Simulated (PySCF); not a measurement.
# C3H9AlF2OS: a tour of settings, part 2 of 2

PySCF 2.14.0. Atoms count from 0. The steps go on from the part before.

### 5 Nuclear shieldings: KT3/pcseg-1

Job settings and geometry (Å):

```
{"job": {"kind": "nmr", "xc": "KT3", "basis": "pcseg-1", "pop": true, "scf": {"aux": "def2-qzvpp-jkfit", "damp": 0.2}}, "charge": 0, "multiplicity": 1}
C     -2.207368    -1.437163     0.431959
S     -0.961436    -0.848350    -0.748128
C     -1.291862     0.933560    -0.695599
Al     0.817179    -0.690990     0.957679
O      1.968581     0.165908     0.083647
C      2.802659     0.927833    -0.586374
F      2.149397     1.617447    -1.567876
F      3.346189     1.888639     0.203404
H     -2.196795    -2.521296     0.388261
H     -1.958680    -1.104274     1.437983
H     -3.181236    -1.064666     0.129600
H     -0.638976     1.398299    -1.429376
H     -1.069305     1.325311     0.298800
H     -2.330532     1.107276    -0.960109
H     -0.009866     0.121841     1.993800
H      1.119877    -2.192286     1.120470
H      3.635176     0.384942    -1.068050
```

Level: GIAO KT3/pcseg-1 NMR shielding, non-relativistic, gas phase.

Standard output:

```text
damping 0.20 in the first 6 cycles
final grid: 140024 points
cycle   1  E = -1045.0904886715  dE =  7.998e-01  |g| = 1.079e+00  |ddm| = 3.991e+00
cycle   2  E = -1044.9977015924  dE =  9.279e-02  |g| = 1.300e+00  |ddm| = 1.719e+00
cycle   3  E = -1044.9068327316  dE =  9.087e-02  |g| = 1.470e+00  |ddm| = 1.907e+00
cycle   4  E = -1044.5135401506  dE =  3.933e-01  |g| = 1.996e+00  |ddm| = 2.689e+00
cycle   5  E = -1044.3450982889  dE =  1.684e-01  |g| = 2.204e+00  |ddm| = 3.152e+00
cycle   6  E = -1037.3116991565  dE =  7.033e+00  |g| = 4.065e+00  |ddm| = 1.135e+01
cycle   7  E = -962.4106869098  dE =  7.490e+01  |g| = 1.285e+01  |ddm| = 1.891e+01
cycle   8  E = -1034.4110609627  dE = -7.200e+01  |g| = 5.781e+00  |ddm| = 1.419e+01
cycle   9  E = -1044.3780082546  dE = -9.967e+00  |g| = 2.114e+00  |ddm| = 5.588e+00
cycle  10  E = -1044.8222110500  dE = -4.442e-01  |g| = 1.202e+00  |ddm| = 2.228e+00
cycle  11  E = -1045.2007209903  dE = -3.785e-01  |g| = 6.729e-01  |ddm| = 2.050e+00
cycle  12  E = -1045.2968382650  dE = -9.612e-02  |g| = 2.178e-01  |ddm| = 8.030e-01
cycle  13  E = -1045.3062005761  dE = -9.362e-03  |g| = 6.549e-02  |ddm| = 2.128e-01
cycle  14  E = -1045.3067895646  dE = -5.890e-04  |g| = 3.560e-02  |ddm| = 7.346e-02
cycle  15  E = -1045.3070195417  dE = -2.300e-04  |g| = 5.925e-03  |ddm| = 2.914e-02
cycle  16  E = -1045.3070280194  dE = -8.478e-06  |g| = 9.789e-04  |ddm| = 7.467e-03
cycle  17  E = -1045.3070282622  dE = -2.428e-07  |g| = 4.269e-04  |ddm| = 1.761e-03
cycle  18  E = -1045.3070283111  dE = -4.882e-08  |g| = 9.892e-05  |ddm| = 5.576e-04
cycle  19  E = -1045.3070283133  dE = -2.226e-09  |g| = 3.774e-05  |ddm| = 1.321e-04
cycle  20  E = -1045.3070283135  dE = -2.492e-10  |g| = 2.533e-05  |ddm| = 6.366e-05
converged SCF energy = -1045.3070283135

GIAO shielding tensors (ppm)
atom      isotropic    diamagn.    paramagn.     s11        s22        s33       span
  0 C      171.912     253.582     -81.671    152.437    165.939    197.359     44.922
  1 S      591.571    1061.277    -469.706    438.745    601.861    734.107    295.361
  2 C      164.885     255.483     -90.598    149.861    152.109    192.683     42.822
  3 Al     445.154     796.066    -350.913    402.828    407.939    524.694    121.865
  4 O      212.773     405.311    -192.538    145.676    243.772    248.872    103.196
  5 C       75.921     230.604    -154.683     53.576     86.028     88.158     34.581
  6 F      250.133     478.778    -228.645    156.782    228.978    364.639    207.857
  7 F      246.669     472.721    -226.053    152.279    227.021    360.706    208.427
  8 H       29.831      30.030      -0.199     24.981     26.406     38.107     13.127
  9 H       29.238      31.955      -2.717     23.769     28.812     35.133     11.364
 10 H       30.134      30.017       0.117     25.257     27.561     37.584     12.327
 11 H       28.988      32.852      -3.863     23.831     27.149     35.984     12.153
 12 H       28.909      33.797      -4.888     24.852     28.048     33.827      8.975
 13 H       29.831      31.320      -1.489     24.737     27.347     37.410     12.673
 14 H       27.921      32.092      -4.171     24.948     27.204     31.612      6.664
 15 H       27.641      30.673      -3.032     23.895     25.700     33.327      9.432
 16 H       25.144      24.970       0.173     21.941     22.900     30.591      8.650
```

Wall time 45 s (1 thread of Intel Xeon Platinum 8488C, shared host); peak memory 0.67 GiB.

This run: σ C5 75.9, C0 168.4, S1 592, Al3 445.2, H16 25.14, H14 27.78 ppm (means over like atoms).

### 6 Nuclear shieldings: B97-D/MINI

Settings changed since step 5:

```diff
@@ -1,2 +1,2 @@
-{"job": {"kind": "nmr", "xc": "KT3", "basis": "pcseg-1", "pop": true, "scf": {"aux": "def2-qzvpp-jkfit", "damp": 0.2}}, "charge": 0, "multiplicity": 1}
+{"job": {"kind": "nmr", "xc": "B97-D", "basis": "MINI", "pop": false, "scf": {"level_shift": 0.2}}, "charge": 0, "multiplicity": 1}
 C     -2.207368    -1.437163     0.431959
```

Level: GIAO B97-D/MINI NMR shielding, non-relativistic, gas phase.

Standard output:

```text
final grid: 140024 points
cycle   1  E = -1028.5845213916  dE =  7.409e-01  |g| = 7.852e-01  |ddm| = 5.780e+00
cycle   2  E = -1028.6817718056  dE = -9.725e-02  |g| = 6.935e-01  |ddm| = 2.264e+00
cycle   3  E = -1028.8010883022  dE = -1.193e-01  |g| = 1.668e-01  |ddm| = 7.997e-01
cycle   4  E = -1028.8097926390  dE = -8.704e-03  |g| = 4.027e-02  |ddm| = 2.216e-01
cycle   5  E = -1028.8103579852  dE = -5.653e-04  |g| = 8.186e-03  |ddm| = 6.745e-02
cycle   6  E = -1028.8103843596  dE = -2.637e-05  |g| = 1.593e-03  |ddm| = 1.495e-02
cycle   7  E = -1028.8103858269  dE = -1.467e-06  |g| = 5.738e-04  |ddm| = 4.398e-03
cycle   8  E = -1028.8103860337  dE = -2.068e-07  |g| = 1.585e-04  |ddm| = 1.619e-03
cycle   9  E = -1028.8103860545  dE = -2.073e-08  |g| = 5.697e-05  |ddm| = 5.510e-04
cycle  10  E = -1028.8103860575  dE = -3.014e-09  |g| = 2.381e-05  |ddm| = 2.100e-04
cycle  11  E = -1028.8103860580  dE = -5.207e-10  |g| = 9.596e-06  |ddm| = 8.547e-05
level shift removed, Fock matrix diagonalised once more
converged SCF energy = -1028.8103860580

GIAO shielding tensors (ppm)
atom      isotropic    diamagn.    paramagn.     s11        s22        s33       span
  0 C      188.238     242.299     -54.061    174.352    184.618    205.744     31.393
  1 S      855.392    1049.059    -193.667    696.651    871.607    997.918    301.267
  2 C      181.915     242.063     -60.148    170.867    172.857    202.020     31.153
  3 Al     611.737     784.826    -173.089    600.207    610.556    624.448     24.241
  4 O      341.485     385.368     -43.883    130.398    350.575    543.483    413.084
  5 C      126.947     237.912    -110.964    101.203    137.769    141.870     40.667
  6 F      332.767     459.626    -126.859    288.566    331.750    377.986     89.421
  7 F      329.691     459.403    -129.712    283.197    325.092    380.783     97.586
  8 H       28.903      27.900       1.003     22.740     25.494     38.474     15.734
  9 H       28.861      24.799       4.062     22.610     29.184     34.788     12.177
 10 H       29.122      28.300       0.821     22.791     26.710     37.864     15.073
 11 H       28.521      24.366       4.155     22.580     26.460     36.523     13.944
 12 H       28.967      23.660       5.308     24.577     28.376     33.950      9.373
 13 H       28.882      28.433       0.449     22.331     26.607     37.707     15.376
 14 H       28.349      28.061       0.288     24.768     28.151     32.127      7.358
 15 H       27.916      29.337      -1.421     23.363     26.106     34.280     10.917
 16 H       24.156      24.375      -0.219     19.880     20.495     32.092     12.213
```

Run time: 14 s. Hardware: 1 thread of Intel Xeon Platinum 8488C, shared host.

In short: σ C5 126.9, C0 185.1, S1 855, Al3 611.7, H16 24.16, H14 28.13 ppm (means over like atoms).

### 7 Comparing the runs: NMR shifts

Shifts (ppm), means over like atoms, with basis size and wall time:

| run | C5 | C0 | H16 | H14 | H8 | O4 | F6 | functions | time |
| --- | --- | --- | --- | --- | --- | --- | --- | --- | --- |
| HCTH407/ANO-RCC-VDZP | 116.6 | 23.5 | 6.84 | 3.84 | 2.35 | 122.4 | -94.9 | 165 | 1.8 min |
| KT3/pcseg-1 | 117.2 | 24.8 | 6.79 | 4.15 | 2.44 | 120.3 | -97.6 | 165 | 45 s |
| B97-D/MINI | 90.4 | 32.3 | 6.58 | 2.61 | 1.86 | 21.7 | -148.3 | 57 | 14 s |

### 8 Outcome

The summary covers parts 1 to 2.

```
                                                                        quantity                                              value
  13C shifts against TMS (HCTH407/ANO-RCC-VDZP, means over atoms taken as alike)                                    116.6, 23.5 ppm
   1H shifts against TMS (HCTH407/ANO-RCC-VDZP, means over atoms taken as alike)                               6.84, 3.84, 2.35 ppm
                                   17O shifts against H2O (HCTH407/ANO-RCC-VDZP)                                          122.4 ppm
19F shifts against CFCl3 (HCTH407/ANO-RCC-VDZP, means over atoms taken as alike)                                          -94.9 ppm
                                      shieldings of S, Al (HCTH407/ANO-RCC-VDZP)                            S1 605.5, Al3 398.2 ppm
      potential on the surface of density 0.002 e/bohr³, 1st and 99th percentile                                 -1.14 V and 1.60 V
                                largest coupling of the table (LDA/ANO-RCC-VDZP)  1J(Al,H) Al3–H14, 364.4 Hz (mean over like pairs)
            range of the shift of F6 (with its like atoms) (minimal bases aside)                                 -97.6 to -94.9 ppm
                                                   property runs in this session    5, of which 1 failed and 1 gave unsound results
```

What this shows: Single values in the summary come from the first sound run of each kind (HCTH407/ANO-RCC-VDZP; LDA/ANO-RCC-VDZP), which need not be the best level. At HCTH407/ANO-RCC-VDZP: Shielding is most anisotropic at S1 (span 284 ppm, paramagnetic term -464 ppm). At HCTH407/ANO-RCC-VDZP, counted by nearest atom on the grid, the HOMO lies on H15 40 %; H14 24 %, the LUMO on S1 39 %; C0 11 %. In the run at LDA/ANO-RCC-VDZP, the largest coupling of the table is Al3–H14 (mean over like pairs), 364.4 Hz, of which the Fermi-contact term gives 366.2 Hz. Couplings across rotatable bonds belong to this one conformer; where others are populated, the observed values are averages. Density functionals describe couplings to fluorine poorly, F–F couplings above all, so those rows are rough. Leaving out the minimal-basis runs, which are unusable for shieldings: Among the atoms with a shift in every run: In ppm, F6 (with its like atoms) moves most: its shift spreads over 2.7 ppm, from -97.6 (KT3/pcseg-1) to -94.9 (HCTH407/ANO-RCC-VDZP). Most of that comes from the computed reference, not from the atom's own shielding. Couplings from bases without tight functions are rough.
